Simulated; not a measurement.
# Si5Te: what a guessed cell relaxes into, part 2 of 4

Where does this trial cell of Si5Te go when cell and atoms are let free, and does the end survive a random kick?

DFT PBE, scalar-relativistic, plane waves, PAW.

**3. Rough relaxation on the coarse mesh**

input.yaml

```yaml
crystal:
  lattice:
    - [3.02534435, 0.0, 0.0]
    - [0.0, 3.02534435, 0.0]
    - [0.0, 0.0, 12.81526123]
  atoms:
    - { symbol: Si, position: [0.5, 0.5, 0.33448228] }
    - { symbol: Si, position: [0.5, 0.5, 0.66551772] }
    - { symbol: Si, position: [0.0, 0.0, 0.1759868] }
    - { symbol: Si, position: [0.0, 0.0, 0.8240132] }
    - { symbol: Si, position: [0.0, 0.0, 0.5] }
    - { symbol: Te, position: [0.5, 0.5, 0.0] }
basis:
  ecutwfc: 420
kpoints:
  mp_grid: { grid: [6, 6, 2] }
hamiltonian:
  xc: pbe
scf:
  occupations: { method: gaussian, width: 0.1 }
  lower_state_search: "off"
output:
  forces: true
  stress: true
  eigenvalues: true
relax:
  adjacent_minimum: "off"
  f_tol: 0.04
  max_steps: 70
  cell: { stress_tol: 0.4 }
```

Launch:

```console
> dft run input.yaml --threads 1 --pin off --max-ram 2560MiB --backend cpu --events-out ev --progress --plain --runs-dir out
```

Output:

```text
Warning: RAYON_NUM_THREADS=1 ignored (pool sized by the plan → 1); use --threads N
Engine: dft, x86_64-unknown-linux-gnu
[... 4 set-up lines as earlier in the session ...]
  parameter kappa = 0.804
  parameter beta = 0.06672455060314922
  exchange = pbe_x(kappa = kappa, mu = beta*pi^2/3)
  correlation = pbe_c(beta = beta)
Crystal: 6 atoms, lattice volume = 117.294 Å³
Basis set: ecut = 420 eV, 2267 PW (Γ), exchange–correlation on 48×48×180 points (8 copies of the dense FFT grid, shifted against one another)
Bands: 24, of which v1, the nominal top of the filled ones, is band 18 counted from 1 (17 counted from 0)
[... 2 set-up lines as earlier in the session ...]
k-points: 20 of 72
Non-local potential: Si, projectors of the file, l = 0: 2, l = 1: 2, l = 2: 2
Non-local potential: Te, projectors of the file, l = 0: 2, l = 1: 2, l = 2: 2, l = 3: 2
PAW form: soft (Blöchl's): semilocal exchange-correlation on the pseudo side does not see the compensation charge
PAW one-centre angular grid: Si, 110 points (default); XC on 64 Gauss nodes
PAW one-centre angular grid: Te, 590 points (default); XC on 64 Gauss nodes
Initial density: superposition of atomic densities (neutral atoms: chi_scale 0, normalization atom), corrected by the library's trained network
Initial wavefunctions: pseudopotential atomic-orbital guess
Functional: x = pbe(κ = 0.804, μ = 0.2195149727645171), c = pbe(β = 0.06672455060314922)
SCF iter   1: F=—  HF=-10154.296069 eV  |F-HF|=—  |Δ(HF+E_count)|=         —  Δρ=1.97e-3  dr2=1.79e-2  ethr=1.77e-3  ⟨swp⟩=7.9  Hψ=5763  notcnv=0  defer=8
automatic band count: the SCF goes on with 30 bands, as 24 were too few: the levels above may hold too much charge
preconditioner: auto → Kerker (q_TF=auto, 2.241 Å⁻¹)  [metal: Δε(μ)=0.026 eV  Ē_g=8.751 eV  σ=0.100 eV  W_gap=0.14  n_scr=20 (ndim 8)  ℏωp=17.5 eV  f_vac=0.000  D(μ)=3.66/eV (n_scr^D=28)]
SCF iter   2: F=—  HF=-10154.294674 eV  |F-HF|=—  |Δ(HF+E_count)|=   1.39e-3  Δρ=1.09e-3  dr2=3.68e-3  ethr=4.97e-5  ⟨swp⟩=1.3  Hψ=767  notcnv=0  defer=13
SCF iter   3: F=—  HF=-10154.294537 eV  |F-HF|=—  |Δ(HF+E_count)|=   1.37e-4  Δρ=3.08e-4  dr2=1.93e-4  ethr=1.02e-5  ⟨swp⟩=2.2  Hψ=668  notcnv=0  defer=13
SCF iter   4: F=—  HF=-10154.294511 eV  |F-HF|=—  |Δ(HF+E_count)|=   2.64e-5  Δρ=1.15e-4  dr2=2.29e-5  ethr=5.36e-7  ⟨swp⟩=2.4  Hψ=870  notcnv=0  defer=13
SCF iter   5: F=—  HF=-10154.294500 eV  |F-HF|=—  |Δ(HF+E_count)|=   1.02e-5  Δρ=2.44e-5  dr2=1.56e-6  ethr=6.36e-8  ⟨swp⟩=1.3  Hψ=538  notcnv=0  defer=13
SCF iter   6: F=-10154.294500 eV  HF=-10154.294500 eV  |F-HF|=5.05e-8  |Δ(HF+E_count)|=   5.91e-8  Δρ=4.35e-6  dr2=6.85e-8  ethr=2.78e-10  ⟨swp⟩=9.8  Hψ=3480  notcnv=0
SCF 1 converged in 6 iterations: F = -10154.294500 eV  dr2 = 6.85e-8
relax step   1: F+E_penalty+E_count = -10154.29450031 eV  Δ(F+E_penalty+E_count) = +0.000e0 eV  max|allowed force component| = 1.111e0 eV/Å  Δτ_max = 0.0000 Å  P = -5.978 GPa  Ω = 117.294 Å³  (6 SCF iters, dr2 threshold 1.00e-7 eV, accepted)
Crystal: 6 atoms, lattice volume = 108.456 Å³
Basis set: ecut = 420 eV, 2053 PW (Γ), exchange–correlation on 48×48×180 points (8 copies of the dense FFT grid, shifted against one another)
Bands: 30, of which v1, the nominal top of the filled ones, is band 18 counted from 1 (17 counted from 0)
Initial density: handed on by an earlier stage of this run
Initial wavefunctions: those handed on with the density
SCF iter   1: F=—  HF=-10155.056857 eV  |F-HF|=—  |Δ(HF+E_count)|=         —  Δρ=9.50e-3  dr2=2.11e0  ethr=3.10e-3  ⟨swp⟩=6.9  Hψ=2648  notcnv=0  defer=7
preconditioner: auto → Kerker (q_TF=auto, 2.270 Å⁻¹)  [metal: Δε(μ)=0.029 eV  Ē_g=9.192 eV  σ=0.100 eV  W_gap=0.16  n_scr=20 (ndim 8)  ℏωp=18.2 eV  f_vac=0.000  D(μ)=3.98/eV (n_scr^D=30)]
SCF iter   2: F=—  HF=-10154.962278 eV  |F-HF|=—  |Δ(HF+E_count)|=   9.46e-2  Δρ=5.05e-3  dr2=5.61e-1  ethr=3.10e-3  ⟨swp⟩=1.0  Hψ=760  notcnv=0  defer=10
SCF iter   3: F=—  HF=-10154.932587 eV  |F-HF|=—  |Δ(HF+E_count)|=   2.97e-2  Δρ=1.77e-3  dr2=1.55e-2  ethr=1.56e-3  ⟨swp⟩=1.5  Hψ=523  notcnv=0  defer=16
SCF iter   4: F=—  HF=-10154.932238 eV  |F-HF|=—  |Δ(HF+E_count)|=   3.49e-4  Δρ=6.29e-4  dr2=7.63e-3  ethr=4.30e-5  ⟨swp⟩=1.1  Hψ=569  notcnv=0  defer=33
SCF iter   5: F=—  HF=-10154.931964 eV  |F-HF|=—  |Δ(HF+E_count)|=   2.74e-4  Δρ=2.66e-4  dr2=1.41e-3  ethr=2.12e-5  ⟨swp⟩=1.0  Hψ=498  notcnv=0  defer=33
SCF iter   6: F=—  HF=-10154.931903 eV  |F-HF|=—  |Δ(HF+E_count)|=   6.10e-5  Δρ=8.91e-5  dr2=1.73e-4  ethr=3.91e-6  ⟨swp⟩=1.1  Hψ=499  notcnv=0  defer=33
SCF iter   7: F=—  HF=-10154.931854 eV  |F-HF|=—  |Δ(HF+E_count)|=   4.84e-5  Δρ=9.60e-6  dr2=1.73e-6  ethr=4.80e-7  ⟨swp⟩=1.1  Hψ=553  notcnv=0  defer=69
SCF iter   8: F=-10154.931854 eV  HF=-10154.931854 eV  |F-HF|=1.28e-8  |Δ(HF+E_count)|=   5.19e-8  Δρ=1.81e-6  dr2=1.55e-8  ethr=1.67e-9  ⟨swp⟩=11.7  Hψ=3162  notcnv=0
the search or the solves at the SCF's close seem to have found levels that the self-consistency loop had missed (the run counts 1). By its estimate they hold under 1e-12 electrons; where the run keeps them, the occupations were computed again with them
SCF 2 converged in 8 iterations: F = -10154.931854 eV  dr2 = 1.55e-8
relax step   2: F+E_penalty+E_count = -10154.93185420 eV  Δ(F+E_penalty+E_count) = -6.374e-1 eV  max|allowed force component| = 9.333e-1 eV/Å  Δτ_max = 0.1949 Å  P = -2.204 GPa  Ω = 108.456 Å³  energy of the carried Pulay correction = +1.168e-3 eV  (8 SCF iters, dr2 threshold 6.00e-7 eV, accepted)
Crystal: 6 atoms, lattice volume = 105.875 Å³
Basis set: ecut = 420 eV, 2021 PW (Γ), exchange–correlation on 48×48×180 points (8 copies of the dense FFT grid, shifted against one another)
iter 1 solved again at ethr=1.74e-3 eV; its pass at ethr=3.10e-3 eV (dr2=6.25e-1 eV) is discarded
SCF iter   1: F=—  HF=-10155.341467 eV  |F-HF|=—  |Δ(HF+E_count)|=         —  Δρ=6.62e-3  dr2=6.24e-1  ethr=1.74e-3  ⟨swp⟩=1.6  Hψ=3678  notcnv=0
preconditioner: auto → Kerker (q_TF=auto, 2.279 Å⁻¹)  [metal: Δε(μ)=0.060 eV  Ē_g=9.434 eV  σ=0.100 eV  W_gap=0.32  n_scr=20 (ndim 8)  ℏωp=18.4 eV  f_vac=0.000  D(μ)=2.64/eV (n_scr^D=8)]
SCF iter   2: F=—  HF=-10155.305722 eV  |F-HF|=—  |Δ(HF+E_count)|=   3.57e-2  Δρ=3.98e-3  dr2=2.15e-1  ethr=1.73e-3  ⟨swp⟩=1.0  Hψ=600  notcnv=0
SCF iter   3: F=—  HF=-10155.287563 eV  |F-HF|=—  |Δ(HF+E_count)|=   1.82e-2  Δρ=8.98e-4  dr2=1.08e-3  ethr=5.98e-4  ⟨swp⟩=2.0  Hψ=684  notcnv=0  defer=1
SCF iter   4: F=—  HF=-10155.287629 eV  |F-HF|=—  |Δ(HF+E_count)|=   6.62e-5  Δρ=2.44e-4  dr2=1.08e-4  ethr=3.00e-6  ⟨swp⟩=2.1  Hψ=782  notcnv=0  defer=2
SCF iter   5: F=—  HF=-10155.287583 eV  |F-HF|=—  |Δ(HF+E_count)|=   4.57e-5  Δρ=3.88e-5  dr2=1.01e-5  ethr=3.00e-7  ⟨swp⟩=2.6  Hψ=899  notcnv=0  defer=2
SCF iter   6: F=-10155.287582 eV  HF=-10155.287583 eV  |F-HF|=2.45e-7  |Δ(HF+E_count)|=   6.20e-7  Δρ=1.31e-5  dr2=3.55e-7  ethr=1.67e-9  ⟨swp⟩=7.2  Hψ=2973  notcnv=0
SCF 3 converged in 6 iterations: F = -10155.287582 eV  dr2 = 3.55e-7
relax step   3: F+E_penalty+E_count = -10155.28758237 eV  Δ(F+E_penalty+E_count) = -3.557e-1 eV  max|allowed force component| = 6.531e-1 eV/Å  Δτ_max = 0.1968 Å  P = -0.631 GPa  Ω = 105.875 Å³  energy of the carried Pulay correction = +1.526e-3 eV  (6 SCF iters, dr2 threshold 6.00e-7 eV, accepted)
Crystal: 6 atoms, lattice volume = 104.934 Å³
Basis set: ecut = 420 eV, 1987 PW (Γ), exchange–correlation on 48×48×180 points (8 copies of the dense FFT grid, shifted against one another)
iter 1 solved again at ethr=1.04e-3 eV; its pass at ethr=3.10e-3 eV (dr2=3.76e-1 eV) is discarded
SCF iter   1: F=—  HF=-10155.570843 eV  |F-HF|=—  |Δ(HF+E_count)|=         —  Δρ=6.13e-3  dr2=3.76e-1  ethr=1.04e-3  ⟨swp⟩=1.7  Hψ=3460  notcnv=0
preconditioner: auto → Kerker (q_TF=auto, 2.283 Å⁻¹)  [metal: Δε(μ)=0.081 eV  Ē_g=9.568 eV  σ=0.100 eV  W_gap=0.38  n_scr=20 (ndim 8)  ℏωp=18.5 eV  f_vac=0.000  D(μ)=3.41/eV (n_scr^D=28)]
SCF iter   2: F=—  HF=-10155.550633 eV  |F-HF|=—  |Δ(HF+E_count)|=   2.02e-2  Δρ=3.67e-3  dr2=1.33e-1  ethr=1.04e-3  ⟨swp⟩=1.0  Hψ=600  notcnv=0
SCF iter   3: F=—  HF=-10155.539537 eV  |F-HF|=—  |Δ(HF+E_count)|=   1.11e-2  Δρ=6.99e-4  dr2=2.16e-3  ethr=3.69e-4  ⟨swp⟩=1.0  Hψ=600  notcnv=0
SCF iter   4: F=—  HF=-10155.539450 eV  |F-HF|=—  |Δ(HF+E_count)|=   8.74e-5  Δρ=2.18e-4  dr2=6.73e-5  ethr=6.00e-6  ⟨swp⟩=1.4  Hψ=646  notcnv=0
SCF iter   5: F=—  HF=-10155.539417 eV  |F-HF|=—  |Δ(HF+E_count)|=   3.29e-5  Δρ=4.98e-5  dr2=5.76e-6  ethr=1.87e-7  ⟨swp⟩=2.0  Hψ=939  notcnv=0
SCF iter   6: F=-10155.539416 eV  HF=-10155.539416 eV  |F-HF|=2.06e-7  |Δ(HF+E_count)|=   9.64e-7  Δρ=1.14e-5  dr2=3.26e-7  ethr=1.67e-9  ⟨swp⟩=8.3  Hψ=2949  notcnv=0
SCF 4 converged in 6 iterations: F = -10155.539416 eV  dr2 = 3.26e-7
relax step   4: F+E_penalty+E_count = -10155.53941570 eV  Δ(F+E_penalty+E_count) = -2.518e-1 eV  max|allowed force component| = 2.674e-1 eV/Å  Δτ_max = 0.1975 Å  P = +1.397 GPa  Ω = 104.934 Å³  energy of the carried Pulay correction = +1.659e-3 eV  (6 SCF iters, dr2 threshold 6.00e-7 eV, accepted)
Crystal: 6 atoms, lattice volume = 107.825 Å³
Basis set: ecut = 420 eV, 2071 PW (Γ), exchange–correlation on 48×48×180 points (8 copies of the dense FFT grid, shifted against one another)
iter 1 solved again at ethr=6.57e-4 eV; its pass at ethr=3.10e-3 eV (dr2=2.36e-1 eV) is discarded
SCF iter   1: F=—  HF=-10155.627133 eV  |F-HF|=—  |Δ(HF+E_count)|=         —  Δρ=6.16e-3  dr2=2.37e-1  ethr=6.57e-4  ⟨swp⟩=1.8  Hψ=3291  notcnv=0
preconditioner: auto → Kerker (q_TF=auto, 2.272 Å⁻¹)  [metal: Δε(μ)=0.129 eV  Ē_g=9.470 eV  σ=0.100 eV  W_gap=0.49  n_scr=20 (ndim 8)  ℏωp=18.2 eV  f_vac=0.000  D(μ)=2.32/eV (n_scr^D=6)]
SCF iter   2: F=—  HF=-10155.603929 eV  |F-HF|=—  |Δ(HF+E_count)|=   2.32e-2  Δρ=3.35e-3  dr2=6.03e-2  ethr=6.57e-4  ⟨swp⟩=1.0  Hψ=600  notcnv=0
SCF iter   3: F=—  HF=-10155.595749 eV  |F-HF|=—  |Δ(HF+E_count)|=   8.18e-3  Δρ=5.25e-4  dr2=4.73e-4  ethr=1.67e-4  ⟨swp⟩=1.3  Hψ=606  notcnv=0
SCF iter   4: F=—  HF=-10155.595791 eV  |F-HF|=—  |Δ(HF+E_count)|=   4.27e-5  Δρ=1.13e-4  dr2=2.94e-5  ethr=1.31e-6  ⟨swp⟩=2.0  Hψ=744  notcnv=0
SCF iter   5: F=—  HF=-10155.595788 eV  |F-HF|=—  |Δ(HF+E_count)|=   3.06e-6  Δρ=4.18e-5  dr2=3.15e-6  ethr=8.17e-8  ⟨swp⟩=2.5  Hψ=962  notcnv=0
SCF iter   6: F=-10155.595788 eV  HF=-10155.595788 eV  |F-HF|=1.18e-7  |Δ(HF+E_count)|=   4.62e-7  Δρ=1.11e-5  dr2=2.15e-7  ethr=1.67e-9  ⟨swp⟩=7.3  Hψ=2743  notcnv=0
SCF 5 converged in 6 iterations: F = -10155.595788 eV  dr2 = 2.15e-7
relax step   5: F+E_penalty+E_count = -10155.59578760 eV  Δ(F+E_penalty+E_count) = -5.637e-2 eV  max|allowed force component| = 6.679e-2 eV/Å  Δτ_max = 0.1245 Å  P = +0.098 GPa  Ω = 107.825 Å³  energy of the carried Pulay correction = +1.255e-3 eV  (6 SCF iters, dr2 threshold 6.00e-7 eV, accepted)
Crystal: 6 atoms, lattice volume = 107.860 Å³
Basis set: ecut = 420 eV, 2087 PW (Γ), exchange–correlation on 48×48×180 points (8 copies of the dense FFT grid, shifted against one another)
iter 1 solved again at ethr=1.44e-4 eV; its pass at ethr=3.10e-3 eV (dr2=5.17e-2 eV) is discarded
SCF iter   1: F=—  HF=-10155.603720 eV  |F-HF|=—  |Δ(HF+E_count)|=         —  Δρ=2.01e-3  dr2=5.17e-2  ethr=1.44e-4  ⟨swp⟩=1.4  Hψ=3431  notcnv=0
preconditioner: auto → Kerker (q_TF=auto, 2.272 Å⁻¹)  [metal: Δε(μ)=0.019 eV  Ē_g=9.457 eV  σ=0.100 eV  W_gap=0.10  n_scr=20 (ndim 8)  ℏωp=18.2 eV  f_vac=0.000  D(μ)=3.31/eV (n_scr^D=28)]
SCF iter   2: F=—  HF=-10155.600836 eV  |F-HF|=—  |Δ(HF+E_count)|=   2.88e-3  Δρ=1.08e-3  dr2=1.36e-2  ethr=1.44e-4  ⟨swp⟩=1.0  Hψ=600  notcnv=0
SCF iter   3: F=—  HF=-10155.599765 eV  |F-HF|=—  |Δ(HF+E_count)|=   1.07e-3  Δρ=2.09e-4  dr2=1.45e-4  ethr=3.78e-5  ⟨swp⟩=1.0  Hψ=600  notcnv=0
SCF iter   4: F=—  HF=-10155.599738 eV  |F-HF|=—  |Δ(HF+E_count)|=   2.67e-5  Δρ=7.03e-5  dr2=6.24e-6  ethr=4.03e-7  ⟨swp⟩=2.8  Hψ=973  notcnv=0
SCF iter   5: F=—  HF=-10155.599737 eV  |F-HF|=—  |Δ(HF+E_count)|=   1.28e-6  Δρ=1.73e-5  dr2=6.92e-7  ethr=1.67e-9  ⟨swp⟩=7.8  Hψ=2944  notcnv=0
SCF iter   6: F=-10155.599737 eV  HF=-10155.599737 eV  |F-HF|=4.50e-8  |Δ(HF+E_count)|=   7.48e-8  Δρ=3.42e-6  dr2=6.03e-8  ethr=1.67e-9  ⟨swp⟩=4.0  Hψ=1626  notcnv=0
SCF 6 converged in 6 iterations: F = -10155.599737 eV  dr2 = 6.03e-8
relax step   6: F+E_penalty+E_count = -10155.59973667 eV  Δ(F+E_penalty+E_count) = -3.949e-3 eV  max|allowed force component| = 1.703e-1 eV/Å  Δτ_max = 0.0388 Å  P = +0.333 GPa  Ω = 107.860 Å³  energy of the carried Pulay correction = +1.250e-3 eV  (6 SCF iters, dr2 threshold 6.00e-7 eV, accepted)
Crystal: 6 atoms, lattice volume = 107.888 Å³
iter 1 solved again at ethr=1.04e-5 eV; its pass at ethr=3.10e-3 eV (dr2=3.74e-3 eV) is discarded
SCF iter   1: F=—  HF=-10155.606924 eV  |F-HF|=—  |Δ(HF+E_count)|=         —  Δρ=7.72e-4  dr2=3.71e-3  ethr=1.04e-5  ⟨swp⟩=2.3  Hψ=3018  notcnv=0
preconditioner: auto → Kerker (q_TF=auto, 2.272 Å⁻¹)  [metal: Δε(μ)=0.091 eV  Ē_g=9.445 eV  σ=0.100 eV  W_gap=0.45  n_scr=20 (ndim 8)  ℏωp=18.2 eV  f_vac=0.000  D(μ)=2.79/eV (n_scr^D=20)]
SCF iter   2: F=—  HF=-10155.606682 eV  |F-HF|=—  |Δ(HF+E_count)|=   2.42e-4  Δρ=4.56e-4  dr2=1.18e-3  ethr=1.03e-5  ⟨swp⟩=1.0  Hψ=600  notcnv=0
SCF iter   3: F=—  HF=-10155.606574 eV  |F-HF|=—  |Δ(HF+E_count)|=   1.08e-4  Δρ=6.66e-5  dr2=1.25e-5  ethr=3.28e-6  ⟨swp⟩=1.0  Hψ=600  notcnv=0
SCF iter   4: F=—  HF=-10155.606551 eV  |F-HF|=—  |Δ(HF+E_count)|=   2.28e-5  Δρ=1.78e-5  dr2=6.09e-7  ethr=3.47e-8  ⟨swp⟩=2.0  Hψ=838  notcnv=0
SCF iter   5: F=-10155.606551 eV  HF=-10155.606551 eV  |F-HF|=1.05e-8  |Δ(HF+E_count)|=   2.61e-8  Δρ=5.45e-6  dr2=4.06e-8  ethr=1.67e-9  ⟨swp⟩=6.2  Hψ=2374  notcnv=0
SCF 7 converged in 5 iterations: F = -10155.606551 eV  dr2 = 4.06e-8
relax step   7: F+E_penalty+E_count = -10155.60655069 eV  Δ(F+E_penalty+E_count) = -6.814e-3 eV  max|allowed force component| = 3.387e-2 eV/Å  Δτ_max = 0.0327 Å  P = -0.039 GPa  Ω = 107.888 Å³  energy of the carried Pulay correction = +1.246e-3 eV  (5 SCF iters, dr2 threshold 6.00e-7 eV, accepted)
Basis set: ecut = 420 eV, 2087 PW (Γ), exchange–correlation on 48×48×160 points (8 copies of the dense FFT grid, shifted against one another)
Initial wavefunctions: pseudopotential atomic-orbital guess (no wavefunctions were taken with the density)
iter 1 solved again at ethr=2.98e-6 eV; its pass at ethr=3.10e-3 eV (dr2=1.07e-3 eV) is discarded
SCF iter   1: F=—  HF=-10155.605809 eV  |F-HF|=—  |Δ(HF+E_count)|=         —  Δρ=5.85e-5  dr2=4.59e-7  ethr=2.98e-6  ⟨swp⟩=2.6  Hψ=4498  notcnv=0
eigensolver tolerance schedule: the retry pair's looser diagonalisation over-reported the residual by 2336.66 of it (diagonalisation noise at an unbounded share of the residual, at the tolerance the schedule requests for it); recorded, not acted on — ethr = c·dr2/N_el stays at c = 1.0e-1
preconditioner: auto → Kerker (q_TF=auto, 2.272 Å⁻¹)  [metal: Δε(μ)=0.088 eV  Ē_g=9.445 eV  σ=0.100 eV  W_gap=0.44  n_scr=20 (ndim 8)  ℏωp=18.2 eV  f_vac=0.000  D(μ)=2.80/eV (n_scr^D=20)]
SCF iter   2: F=—  HF=-10155.605761 eV  |F-HF|=—  |Δ(HF+E_count)|=   4.84e-5  Δρ=2.95e-5  dr2=1.37e-7  ethr=1.28e-9  ⟨swp⟩=2.6  Hψ=1040  notcnv=0
SCF iter   3: F=—  HF=-10155.605762 eV  |F-HF|=—  |Δ(HF+E_count)|=   1.13e-6  Δρ=1.07e-5  dr2=2.33e-8  ethr=3.82e-10  ⟨swp⟩=2.0  Hψ=821  notcnv=0
SCF iter   4: F=-10155.605762 eV  HF=-10155.605762 eV  |F-HF|=2.30e-9  |Δ(HF+E_count)|=   1.47e-7  Δρ=7.62e-7  dr2=3.07e-9  ethr=1.07e-11  ⟨swp⟩=4.5  Hψ=2612  notcnv=0
SCF 8 converged in 4 iterations: F = -10155.605762 eV  dr2 = 3.07e-9
relax step   8: F+E_penalty+E_count = -10155.60576193 eV  Δ(F+E_penalty+E_count) = +7.888e-4 eV  max|allowed force component| = 3.365e-2 eV/Å  Δτ_max = 0.0000 Å  P = -0.046 GPa  Ω = 107.888 Å³  stress off target by 3.67e-1 GPa  SCF on the basis re-selected at this cell (its energy is not comparable with the rows above)  (4 SCF iters)
basis re-selected at this cell: Δ(F+E_penalty+E_count) = +7.888e-4 eV, ΔP = -0.007 GPa vs the last step (what re-selecting the basis moved, of the pressure what is left beyond the Pulay correction that the steps carried, after the strain that the cell walked since its last selection, with what the two solves' SCF thresholds leave and, on support functions, any second-order correction that the steps lacked; it is no measure of the basis error at this ecutwfc). The dense FFT grid was sized anew with the basis: this SCF ran on 24×24×80 points, the steps before it on 24×24×90, so part of this shift can come from that change (see relax.cell in the input reference). This SCF's stress stands 3.67e-1 GPa from its target on what of the cell is left free (relax.cell.stress_tol is 4.00e-1 GPa) and its largest allowed force component is 3.36e-2 eV/Å (relax.f_tol is 4.00e-2 eV/Å): within both
SCF converged after 4 iterations
Free energy (F): -10155.605762 eV
Harris-Foulkes:  -10155.605762 eV  (|F-HF|=2.30e-9)
Internal energy: -10155.591780 eV  (E = F + TS)
E sigma→0 (E₀):  -10155.598771 eV
Entropy (-TS):   -0.013981 eV (-2.330 meV/atom)
Fermi energy:    9.953395 eV
--- Per-component energies (eV) ---
  E_band       = -160.190805
  E_kinetic    = 379.372862
  E_local      = -2068.718369  (includes V_loc(G=0)·N_el)
  E_nonlocal   = -182.407370
  E_hartree    = 1219.936012
  E_xc         = -402.125343
  E_vxc        = -340.113997  (∫ρ·V_xc dr)
  E_paw        = -7222.082707  (= ΣΔE_a)
  E_vpaw       = -388.194332  (= ΣTr[D̂ρ^β])
  E_aug_tail   = -0.000151  (compensation charges beyond the density's cutoff)
  E_ewald      = -1879.566714
  E_smearing   = -0.013981  (= −TS)
  E_closure    = 0.000000  (closes the sum)
  Σ components = -10155.605762   (vs F -10155.605762, Δ=0.00e0)
--- Forces (eV/Å), atoms counted from 1 ---
  atom   1  Si     0.00000000     0.00000000     0.00229779
  atom   2  Si     0.00000000     0.00000000    -0.00229779
  atom   3  Si     0.00000000     0.00000000    -0.03364792
  atom   4  Si     0.00000000     0.00000000     0.03364792
  atom   5  Si    -0.00000000    -0.00000000     0.00000000
  atom   6  Te     0.00000000     0.00000000     0.00000000
  max |Σ_I F_I| component: 2.91e-30 eV/Å
--- Stress (GPa, compression-positive) ---
        0.113920       0.000000       0.000000
        0.000000       0.113920       0.000000
        0.000000       0.000000      -0.366576
  P = ⅓ Tr σ = -0.0462 GPa (-0.462 kbar)
--- Band table (eV; the first three rows and the last of 20) ---
  k-point 0: bands = ["-27.6434", "-27.5340", "-27.4950", "-27.4742", "-27.4742", "-4.0728", "-3.5742", "-2.6894", "-0.0408", "2.1551", "6.0700", "6.4569", "10.2261", "10.2261", "11.2208", "11.2208", "11.5424", "12.1041", "12.1041", "12.5114", "12.9349", "13.7033", "13.7033", "14.0247", "14.0707", "14.0928", "15.9705", "16.1942", "16.1942", "16.4963"]
  k-point 1: bands = ["-27.6434", "-27.5340", "-27.4950", "-27.4742", "-27.4742", "-3.9324", "-3.8249", "-2.4744", "-0.3720", "3.0658", "4.1511", "9.1147", "9.3985", "10.2427", "10.2427", "11.1192", "11.1192", "12.3426", "12.3426", "12.7028", "12.9423", "13.4254", "13.4254", "13.8991", "13.9860", "14.8247", "16.3359", "16.5553", "16.5553", "16.8562"]
  k-point 2: bands = ["-27.6250", "-27.5408", "-27.4867", "-27.4817", "-27.4737", "-3.6498", "-3.1552", "-2.2566", "0.3751", "2.5786", "6.3995", "6.4724", "7.1491", "7.8538", "9.0149", "10.5517", "10.6159", "11.5028", "11.6059", "12.4879", "13.1469", "13.2962", "14.0552", "14.5382", "14.6198", "16.4666", "16.4822", "16.9693", "17.0365", "17.3455"]
  k-point 19: bands = ["-27.5927", "-27.5010", "-27.5010", "-27.4850", "-27.4376", "1.1524", "3.5766", "3.9558", "3.9985", "3.9985", "4.5977", "4.8292", "4.8292", "5.1381", "5.7677", "5.7677", "6.2697", "7.3497", "7.3497", "8.0657", "8.7015", "10.1460", "10.7277", "10.7277", "11.2979", "11.3737", "12.3189", "12.9081", "12.9081", "15.8773"]
--- Relaxed structure (7 steps of the walk, 7 accepted, 1 SCFs on fresh bases) ---
  F+E_penalty+E_count = -10155.60576193 eV   max|allowed force component| = 3.365e-2 eV/Å   (the final SCF, on the basis selected at the relaxed cell)
  cell:  # Å, volume = 107.8877 Å³
    - [3.0391165446835275, 2.975748873259378e-34, 0.0]
    - [2.975748873259378e-34, 3.0391165446835275, 0.0]
    - [0.0, 0.0, 11.680921543109035]
  atoms:
    - { symbol: Si, position: [0.5, 0.5, 0.35809365528273135] }
    - { symbol: Si, position: [0.5, 0.5, 0.6419063447172684] }
    - { symbol: Si, position: [4.062046074601895e-34, -8.276610561146805e-35, 0.23172917533774773] }
    - { symbol: Si, position: [3.9824712509794514e-34, 1.272368273546354e-35, 0.7682708246622523] }
    - { symbol: Si, position: [-9.147374646723642e-34, 6.021990558510921e-35, 0.49999999999999994] }
    - { symbol: Te, position: [0.5, 0.5, 0.0] }
```

Wall time 82 s (1 thread of AMD EPYC (Zen 3), shared host); peak memory 0.42 GiB.

Relaxation path:

```csv
step,energy from step 1 (eV/cell),largest force component (eV/Å),pressure (GPa),volume (Å³)
1,0.0000,1.1106,-5.98,117.29
2,-0.6374,0.9333,-2.20,108.46
3,-0.9931,0.6531,-0.63,105.87
4,-1.2449,0.2673,1.40,104.93
5,-1.3013,0.0668,0.10,107.82
6,-1.3052,0.1703,0.33,107.86
7,-1.3121,0.0339,-0.04,107.89
8,-1.3113,0.0336,-0.05,107.89
```

Step 1 is the start. Step 8 repeats the geometry before it on a plane-wave basis chosen anew for that cell, so its energy need not be comparable with the rows above.

|  | before | after | change |
| --- | --- | --- | --- |
| a (Å) | 3.025 | 3.039 | +0.5 % |
| b (Å) | 3.025 | 3.039 | +0.5 % |
| c (Å) | 12.815 | 11.681 | -8.9 % |
| volume (Å³/atom) | 19.55 | 17.98 | -8.0 % |
| shortest distance (Å) | 2.950 | 2.607 | -11.6 % |
| space group (0.01 Å) | P4/mmm | P4/mmm | same |

The run keeps the 16 symmetry operations of the start, so it could not have lowered the symmetry.

(Part 2 of 4 ends here.)
